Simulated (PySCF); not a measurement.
# C₄H₂F₃−: diradical character, part 4 of 4

PySCF 2.14.0. Atoms count from 0.

### Step 18. Diradical character (C₄H₂F₃− (triplet)): M06-2X/6-311G**, X2C, other SCF options, geometry of multiplicity 3

Job settings and geometry (Å):

```
{"job": {"kind": "bs", "xc": "M06-2X", "basis": "6-311G**", "rks": true, "grid": 2, "x2c": true, "scf": {"guess": "1e", "max_cycle": 75}}, "charge": -1, "high_spin_multiplicity": 3}
C      1.161255     0.969620     0.023947
C      1.378446    -0.398587     0.486605
C      0.188477    -0.057482    -0.251164
C     -1.233100    -0.195478    -0.003462
F     -1.685348    -1.469716    -0.163437
F     -1.997084     0.565085    -0.833681
F     -1.663986     0.152220     1.251261
H      1.708976     1.582214    -0.716608
H      2.142263    -1.147976     0.206538
```

With the program's defaults for keys left out, this is: M06-2X/6-311G** high-spin, broken-symmetry and restricted single points, scalar X2C, gas phase.

The log of the run:

```text
high-spin state, multiplicity 3
final grid: 90392 points
cycle   1  E = -239.7327120513  dE =  1.204e+02  |g| = 1.196e+01  |ddm| = 7.515e+01
cycle   2  E = -252.8164822512  dE = -1.308e+01  |g| = 1.432e+01  |ddm| = 7.592e+01
cycle   3  E = -417.4737851210  dE = -1.647e+02  |g| = 5.957e+00  |ddm| = 2.210e+01
cycle   4  E = -422.5947703350  dE = -5.121e+00  |g| = 6.165e+00  |ddm| = 3.300e+01
cycle   5  E = -452.9682646151  dE = -3.037e+01  |g| = 8.552e-01  |ddm| = 3.014e+01
cycle   6  E = -452.9263154654  dE =  4.195e-02  |g| = 1.005e+00  |ddm| = 1.481e+00
cycle   7  E = -453.2698209345  dE = -3.435e-01  |g| = 8.577e-02  |ddm| = 6.600e-01
cycle   8  E = -453.2730496610  dE = -3.229e-03  |g| = 3.502e-02  |ddm| = 9.820e-02
cycle   9  E = -453.2734133610  dE = -3.637e-04  |g| = 2.402e-02  |ddm| = 3.980e-02
cycle  10  E = -453.2736443306  dE = -2.310e-04  |g| = 9.865e-03  |ddm| = 2.365e-02
cycle  11  E = -453.2737001390  dE = -5.581e-05  |g| = 2.260e-03  |ddm| = 1.865e-02
cycle  12  E = -453.2737028682  dE = -2.729e-06  |g| = 1.175e-03  |ddm| = 2.969e-03
cycle  13  E = -453.2737038292  dE = -9.610e-07  |g| = 3.833e-04  |ddm| = 1.501e-03
cycle  14  E = -453.2737042571  dE = -4.279e-07  |g| = 2.135e-04  |ddm| = 1.287e-03
cycle  15  E = -453.2737043764  dE = -1.192e-07  |g| = 5.940e-05  |ddm| = 7.825e-04
cycle  16  E = -453.2737043872  dE = -1.079e-08  |g| = 2.954e-05  |ddm| = 2.548e-04
cycle  17  E = -453.2737043884  dE = -1.238e-09  |g| = 1.089e-05  |ddm| = 9.844e-05
converged SCF energy = -453.2737043884

broken-symmetry state, M_S = 0, start: spins of the second site flipped
final grid: 90392 points
cycle   1  E = -453.2598962219  dE = -6.100e-03  |g| = 5.277e-02  |ddm| = 1.919e-01
cycle   2  E = -453.2602976667  dE = -4.014e-04  |g| = 5.764e-02  |ddm| = 1.371e-01
cycle   3  E = -453.2623085550  dE = -2.011e-03  |g| = 1.916e-02  |ddm| = 6.810e-02
cycle   4  E = -453.2627731280  dE = -4.646e-04  |g| = 7.700e-03  |ddm| = 5.731e-02
cycle   5  E = -453.2628322257  dE = -5.910e-05  |g| = 2.131e-03  |ddm| = 1.925e-02
cycle   6  E = -453.2628406845  dE = -8.459e-06  |g| = 5.799e-04  |ddm| = 9.233e-03
cycle   7  E = -453.2628412120  dE = -5.274e-07  |g| = 2.775e-04  |ddm| = 1.897e-03
cycle   8  E = -453.2628413270  dE = -1.151e-07  |g| = 1.365e-04  |ddm| = 7.677e-04
cycle   9  E = -453.2628413810  dE = -5.399e-08  |g| = 7.755e-05  |ddm| = 5.667e-04
cycle  10  E = -453.2628414140  dE = -3.302e-08  |g| = 6.327e-05  |ddm| = 3.656e-04
cycle  11  E = -453.2628414505  dE = -3.642e-08  |g| = 5.901e-05  |ddm| = 4.256e-04
cycle  12  E = -453.2628415111  dE = -6.063e-08  |g| = 5.238e-05  |ddm| = 7.794e-04
cycle  13  E = -453.2628416125  dE = -1.014e-07  |g| = 4.248e-05  |ddm| = 1.589e-03
cycle  14  E = -453.2628417024  dE = -8.994e-08  |g| = 2.451e-05  |ddm| = 2.141e-03
cycle  15  E = -453.2628417337  dE = -3.126e-08  |g| = 1.583e-05  |ddm| = 1.572e-03
cycle  16  E = -453.2628417382  dE = -4.558e-09  |g| = 8.601e-06  |ddm| = 6.982e-04
converged SCF energy = -453.2628417382

<S^2> high spin = 2.0064, broken symmetry = 0.9502
E(HS) - E(BS) = -2384.08 cm-1
J_noodleman = 2384.08 cm-1
J_unprojected = 1192.04 cm-1
J_yamaguchi = 2257.07 cm-1

restricted closed-shell singlet
final grid: 90392 points
cycle   1  E = -241.4000221851  dE =  1.222e+02  |g| = 1.646e+01  |ddm| = 1.216e+02
cycle   2  E = -253.3376469036  dE = -1.194e+01  |g| = 2.018e+01  |ddm| = 1.226e+02
cycle   3  E = -415.6822089404  dE = -1.623e+02  |g| = 8.895e+00  |ddm| = 2.704e+01
cycle   4  E = -449.3425405387  dE = -3.366e+01  |g| = 3.813e+00  |ddm| = 2.372e+01
cycle   5  E = -450.1096701617  dE = -7.671e-01  |g| = 3.152e+00  |ddm| = 4.625e+00
cycle   6  E = -452.7141986539  dE = -2.605e+00  |g| = 1.506e+00  |ddm| = 3.599e+00
cycle   7  E = -453.0271882171  dE = -3.130e-01  |g| = 8.689e-01  |ddm| = 3.133e+00
cycle   8  E = -453.1892961444  dE = -1.621e-01  |g| = 3.934e-01  |ddm| = 1.023e+00
cycle   9  E = -453.2247466845  dE = -3.545e-02  |g| = 2.126e-01  |ddm| = 5.155e-01
cycle  10  E = -453.2353354914  dE = -1.059e-02  |g| = 9.075e-02  |ddm| = 3.540e-01
cycle  11  E = -453.2371116321  dE = -1.776e-03  |g| = 3.817e-02  |ddm| = 1.159e-01
cycle  12  E = -453.2374866640  dE = -3.750e-04  |g| = 8.581e-03  |ddm| = 4.003e-02
cycle  13  E = -453.2375056757  dE = -1.901e-05  |g| = 3.577e-03  |ddm| = 1.304e-02
cycle  14  E = -453.2375093981  dE = -3.722e-06  |g| = 1.185e-03  |ddm| = 5.853e-03
cycle  15  E = -453.2375099514  dE = -5.533e-07  |g| = 3.122e-04  |ddm| = 2.586e-03
cycle  16  E = -453.2375100401  dE = -8.869e-08  |g| = 1.120e-04  |ddm| = 1.142e-03
cycle  17  E = -453.2375100556  dE = -1.552e-08  |g| = 8.244e-05  |ddm| = 4.577e-04
cycle  18  E = -453.2375100644  dE = -8.741e-09  |g| = 7.541e-05  |ddm| = 3.272e-04
converged SCF energy = -453.2375100644
```

It took 48 s on 1 thread of Arm Neoverse V2, shared host; peak memory 0.61 GiB.

From this job:

```csv
quantity,value
J (Yamaguchi),2257 cm⁻¹
"low less high spin, projected",12.9 kcal/mol
closed shell less high spin (no spin gap: the broken-symmetry state lies far lower),22.7 kcal/mol
```

### Step 19. Diradical character (C4H2F3− (triplet)): HF/cc-pVDZZ, geometry of multiplicity 3

Settings changed since step 18:

```diff
@@ -1,2 +1,2 @@
-{"job": {"kind": "bs", "xc": "M06-2X", "basis": "6-311G**", "rks": true, "grid": 2, "x2c": true, "scf": {"guess": "1e", "max_cycle": 75}}, "charge": -1, "high_spin_multiplicity": 3}
+{"job": {"kind": "bs", "xc": "HF", "basis": "cc-pVDZZ", "rks": true, "grid": 1}, "charge": -1, "high_spin_multiplicity": 3}
 C      1.161255     0.969620     0.023947
```

Level: HF/cc-pVDZZ high-spin, broken-symmetry and restricted single points, gas phase.

The log of the run:

```text
KeyError: 'Basis set cc-pVDZZ does not exist'
```

Hardware: 1 thread of Arm Neoverse V2, shared host.

Diagnosis: The input was refused with the message shown. The remedy is to check the setting that the message names.

### Step 20. Spin gaps side by side

J for H = −2J S1·S2; the gap is low spin less high spin (projected; unprojected where the broken-symmetry state collapsed; or NEVPT2):

```csv
step,level,geometry,J (cm⁻¹),gap (kcal/mol),time
4,"CASSCF and SC-NEVPT2/def2-SVP (2,2)",geometry of multiplicity 1,–,-69.7,4 s
12,"CASSCF and SC-NEVPT2/def2-SVP (2,2)",geometry of multiplicity 3,-295,-1.7,3.7 s
14,HF/def2-SVP,geometry of multiplicity 3,3455,20.0,2.5 s
15,M06-2X/def2-SVP,geometry of multiplicity 3,2270,13.0,27 s
16,wB97X/def2-SVP,geometry of multiplicity 3,2716,15.6,11 s
17,"HF/def2-SVP, X2C",geometry of multiplicity 3,3462,20.1,3.9 s
18,"M06-2X/6-311G**, X2C, other SCF options",geometry of multiplicity 3,2257,12.9,48 s
```

CASSCF times leave out a start SCF that an earlier step had already made.

### Step 21. Results

What follows sums up all 4 parts.

| quantity | value |
| --- | --- |
| low less high spin (NEVPT2) (step 4, CASSCF and SC-NEVPT2/def2-SVP (2,2), geometry of multiplicity 1) | -69.7 kcal/mol |
| diradical index y0 (step 4, CASSCF and SC-NEVPT2/def2-SVP (2,2), geometry of multiplicity 1) | 0.10 |
| zero-field D (step 4, CASSCF and SC-NEVPT2/def2-SVP (2,2), geometry of multiplicity 1) | -0.293 cm⁻¹ |
| J (geometry of multiplicity 3) | -295 (CASSCF and SC-NEVPT2/def2-SVP (2,2)) to 3462 cm⁻¹ (HF/def2-SVP, X2C) |
| relaxed multiplicity 1 less 3 (PBE0-D3(BJ)/def2-SVP, unprojected, ⟨S²⟩ 0.00 and 2.01) | -6.8 kcal/mol |
| runs | 2 failed, 0 ended on unsound input |

**Reading.** Step 5 is set aside for J and the spin gap: the orbitals were optimised for multiplicity 3 alone, so the other state lies too high. Step 6 is set aside for J and the spin gap: a closed-shell solution lies below the broken-symmetry one. The spin gap (geometry of multiplicity 3) runs from -1.7 to 20.1 kcal/mol over the levels; with a spread this wide they need not describe the same pair of states. The levels (geometry of multiplicity 3) with a meaningful J disagree on its sign, from -295 to 3462 cm⁻¹. In step 4 y0 is under 0.15: in the low-spin state the magnetic electrons pair up in one orbital, so J is a formal number and only the gap is given.
